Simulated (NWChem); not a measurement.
System: C$_{5}$H$_{8}$; SMILES C=C=C(C)C

NWChem input:

```
start job
memory heap 200 mb stack 900 mb global 1100 mb
geometry units angstroms noautosym nocenter noautoz
  C      0.000000     0.000000    -2.243922
  C      0.000000     0.000000    -0.934633
  C      0.000000     0.000000     0.380124
  C      0.000000     1.282311     1.168487
  C      0.000000    -1.282311     1.168487
  H      0.934633     0.000000    -2.816895
  H     -0.934633     0.000000    -2.816895
  H      0.000000     2.165304     0.515924
  H      0.886158     1.334177     1.823678
  H     -0.886158     1.334177     1.823678
  H      0.886158    -1.334177     1.823678
  H      0.000000    -2.165304     0.515924
  H     -0.886158    -1.334177     1.823678
end
basis spherical
  C library pcsseg-1
  H library pcsseg-1
end
dft
  xc xpbe96 cpbe96
  iterations 150
end
property
  shielding 7 1 2 3 4 6 8 9
  efieldgrad
end
task dft property
```

Coordinates come from a PBE0/def2-SVP optimisation. No frequency run checked for a minimum.

GIAO values for the isolated, static molecule; σ is the absolute isotropic shielding, δ = σ(reference) − σ with the isolated reference molecule computed at the same levels (13C: tetramethylsilane, 1H: tetramethylsilane).

Atoms are numbered as in the input.

Q: Give the results of this calculation. (PBE/pcSseg-1, GIAO.) Quantities: δ C1 (ppm); δ C2 (ppm); δ C3 (ppm); δ C4 (ppm); δ H6 (ppm); δ H8 (rotor mean) (ppm).

A: The δ C1 (ppm) is 74.9. The δ C2 (ppm) comes out as 218.4. The δ C3 (ppm) is 99.4, the δ C4 (ppm) is 23.1 and the δ H6 (ppm) comes out as 4.77. The δ H8 (rotor mean) (ppm) is 1.70.
